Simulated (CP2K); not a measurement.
**HfHCl3O (SMILES Cl[Hf](Cl)(Cl)O): GFN1-xTB**

Aim: the energy change on altering one bond length of HfHCl3O at GFN1-xTB, from 2 runs. 

The calculation is run with CP2K 2026.2.

3 further runs of the same task are left out: 3 that didn't finish. Runs told in other sessions of the task aren't counted.

### 1 The molecule

The species is HfHCl3O (6 atoms), meant as a singlet with charge 0. SMILES: `Cl[Hf](Cl)(Cl)O`. Geometry: relaxed at PBE0-D4/def2-TZVP.

Bond lengths: Cl1–Hf2 2.337 Å, Hf2–Cl3 2.337 Å, Hf2–Cl4 2.337 Å, Hf2–O5 1.881 Å, O5–H6 0.953 Å. Angles: Cl1–Hf2–Cl3 109.7°, Cl1–Hf2–Cl4 109.7°, Cl1–Hf2–O5 109.2°, Cl3–Hf2–Cl4 109.7°, Cl3–Hf2–O5 109.2°, Cl4–Hf2–O5 109.2°, Hf2–O5–H6 179.9°.

### 2 The energy at GFN1-xTB

Input file run.inp:

```
&GLOBAL
   PROJECT_NAME run
   RUN_TYPE ENERGY
   PRINT_LEVEL MEDIUM
&END

&FORCE_EVAL
   METHOD QS
   &DFT
      &QS
         METHOD XTB
         EPS_DEFAULT 1.0E-10
         &XTB
            GFN_TYPE 1
            CHECK_ATOMIC_CHARGES F
         &END
      &END
      &POISSON
         PERIODIC NONE
         POISSON_SOLVER ANALYTIC
      &END
      &SCF
         SCF_GUESS ATOMIC
         EPS_SCF 1.0E-07
         MAX_SCF 40
         &OT
            MINIMIZER CG
            PRECONDITIONER FULL_SINGLE_INVERSE
         &END
         &OUTER_SCF
            EPS_SCF 1.0E-07
            MAX_SCF 10
         &END
      &END
      &PRINT
         &MOMENTS
            PERIODIC F
            REFERENCE COM
            MAX_MOMENT 1
         &END
         &MO_CUBES
            NLUMO 3
            NHOMO -1
            WRITE_CUBE F
         &END
         &HIRSHFELD OFF
         &END
      &END
   &END
   &SUBSYS
      &CELL
         ABC 13.4 14.1 13.5
         PERIODIC NONE
      &END
      &COORD
         Cl     8.114955     6.869485     4.992850
         Hf     7.215345     6.620025     7.135100
         Cl     4.975815     5.971185     6.979680
         Cl     8.424185     5.005445     8.315150
         O      7.322255     8.262525     8.046520
         H      7.376615     9.094555     8.507150
      &END
   &END
&END
```

Launch:

```sh
OMP_NUM_THREADS=1 cp2k.psmp run.inp > run.out
```

The log of the run:

```text
CP2K| version string:                                       CP2K version 2026.2
[...]
 GLOBAL| Method name                                                        CP2K
[...]
 GLOBAL| Run type                                                         ENERGY
[...]
                             - Atoms:                                          6
[...]
                             - Spherical basis functions:                     42
[...]
 Number of electrons:                                                         32
[...]
     1 OT CG       0.80E-01    0.0     0.24790123       -18.4826312426 -1.85E+01
[...]
    33 OT CG       0.94E-01    0.0     0.00000008       -19.3674098124 -8.42E-13
  *** SCF run converged in    33 steps ***
[...]
 TB_DIPOLE| Moment [Debye]          0.15614369       2.39428210       1.32680651
 TB_DIPOLE| Derivative [a.u.]       0.00000000       0.00000000       0.00000000
[...]
 ENERGY| Total FORCE_EVAL ( QS ) energy [hartree]            -19.367409812364944
[...]
```

It took 0.66 s on 1 thread of Arm Neoverse V1, shared host.

### 3 The distorted shape

Input file gas.inp:

```
&GLOBAL
    PROJECT_NAME gas
    RUN_TYPE ENERGY
    PRINT_LEVEL MEDIUM
&END GLOBAL
&FORCE_EVAL
    METHOD QUICKSTEP
    &DFT
        CHARGE 0
        MULTIPLICITY 1
        &QS
            METHOD XTB
            EPS_DEFAULT 1.0E-10
            &XTB
                GFN_TYPE 1
                CHECK_ATOMIC_CHARGES F
            &END XTB
        &END QS
        &POISSON
            PERIODIC NONE
            POISSON_SOLVER ANALYTIC
        &END POISSON
        &SCF
            SCF_GUESS ATOMIC
            EPS_SCF 1.0E-07
            MAX_SCF 40
            &OT ON
                MINIMIZER CG
                PRECONDITIONER FULL_SINGLE_INVERSE
            &END OT
            &OUTER_SCF
                EPS_SCF 1.0E-07
                MAX_SCF 10
            &END OUTER_SCF
        &END SCF
        &PRINT
            &MOMENTS
                PERIODIC F
                REFERENCE COM
                MAX_MOMENT 1
            &END MOMENTS
            &MO_CUBES
                NLUMO 3
                NHOMO -1
                WRITE_CUBE F
            &END MO_CUBES
            &HIRSHFELD OFF
            &END HIRSHFELD
        &END PRINT
    &END DFT
    &SUBSYS
        &CELL
            ABC [angstrom] 13.4 14.1 13.8
            PERIODIC NONE
        &END CELL
        &COORD
            Cl     8.249915     6.906909     4.982159
            Hf     7.215345     6.620025     7.445791
            Cl     4.975815     5.971185     7.290371
            Cl     8.424185     5.005445     8.625841
            O      7.322255     8.262525     8.357211
            H      7.376615     9.094555     8.817841
        &END COORD
    &END SUBSYS
&END FORCE_EVAL
```

Launch:

```sh
OMP_NUM_THREADS=1 cp2k.psmp -i gas.inp > gas.out 2>&1
```

The log of the run:

```text
CP2K| version string:                                       CP2K version 2026.2
[...]
 GLOBAL| Method name                                                        CP2K
[...]
 GLOBAL| Run type                                                         ENERGY
[...]
                             - Atoms:                                          6
[...]
                             - Spherical basis functions:                     42
[...]
 Number of electrons:                                                         32
[...]
     1 OT CG       0.80E-01    0.0     0.24514831       -18.4340621805 -1.84E+01
[...]
    33 OT CG       0.11E+00    0.0     0.00000009       -19.3472836133 -5.76E-13
  *** SCF run converged in    33 steps ***
[...]
 TB_DIPOLE| Moment [Debye]         -0.55052567       2.06230545       2.91125782
 TB_DIPOLE| Derivative [a.u.]       0.00000000       0.00000000       0.00000000
[...]
 ENERGY| Total FORCE_EVAL ( QS ) energy [hartree]            -19.347283613260721
[...]
```

Run time: 0.66 s. Hardware: 1 thread of Arm Neoverse V1, shared host.

### 4 Summary of results

Level: GFN1-xTB.

| quantity | value |
| --- | --- |
| first shape: total energy | -19.36741 Eh |
| first shape: dipole moment (from atomic charges alone) | 2.74 D |
| first shape: HOMO energy | -13.45 eV |
| first shape: dispersion energy | -7.14 kJ/mol |
| distorted shape: total energy | -19.34728 Eh |
| distorted shape: dipole moment (from atomic charges alone) | 3.61 D |
| distorted shape: HOMO energy | -13.04 eV |
| distorted shape: dispersion energy | -6.90 kJ/mol |
| energy change with the Cl1–Hf2 bond stretched from 2.337 to 2.687 Å | 0.548 eV |

In words: With the Cl1–Hf2 bond stretched from 2.337 to 2.687 Å the energy rises by 0.55 eV (12.6 kcal/mol). The first shape isn't relaxed at this level, so the change isn't measured from a minimum. The dipole (first shape) comes from point charges on the atoms alone, without atomic dipoles, so it is partial. The dipole (distorted shape) comes from point charges on the atoms alone, without atomic dipoles, so it is partial.
